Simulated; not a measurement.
Predict the output of the script below (unnamed code through its Python package).

The script, `c2h6fgen_disp.py`:
```python
"""Dispersion corrections for C2H6FGeN."""

import dft as az


def main() -> None:
    system = (
        az.Crystal.molecule()
        .atom("C", (-0.3816, 1.9173, 0.8791))
        .atom("C", (-0.4753, 0.8746, 0.0995))
        .atom("N", (0.3774, -0.2205, 0.3214))
        .atom("Ge", (0.4097, -1.7248, -0.7559))
        .atom("F", (0.6749, -1.2859, -2.4316))
        .atom("H", (-1.1046, 2.8028, 0.6754))
        .atom("H", (0.2995, 2.0396, 1.6914))
        .atom("H", (-1.1468, 0.848, -0.7197))
        .atom("H", (1.1094, -0.1811, 1.1568))
        .atom("H", (-1.0771, -2.3609, -0.6421))
        .atom("H", (1.3799, -2.766, -0.2537))
    )

    job = system.calculation().basis(gaussian="def2-SVP")
    for name in ["pbe0", "revpbe"]:
        for correction in ("d3bj", "d4"):
            data = job.functional(name, dispersion=correction).run().report
            print(f"{name:8s} {correction:5s} total {data['free_energy_ev']:.5f} eV, of which dispersion {1000 * data['dispersion']['energy']['ev']:.2f} meV")


if __name__ == "__main__":
    main()
```

```console
$ python c2h6fgen_disp.py
pbe0     d3bj  total -62871.00648 eV, of which dispersion -184.46 meV
pbe0     d4    total -62871.00030 eV, of which dispersion -178.29 meV
revpbe   d3bj  total -62879.06895 eV, of which dispersion -529.40 meV
revpbe   d4    total -62879.20541 eV, of which dispersion -665.87 meV
```

Caveats:
- Total energies depend on the basis set; only differences at equal settings carry meaning.
- The geometry is a force-field or estimated start, not a minimum of this method, and the basis set is short of its limit. D4 holds the three-body term, and d3bj doesn't.
- Wall time of the script: 16 s on 1 thread of Arm Neoverse V2, on a shared host, peak memory 0.32 GiB.
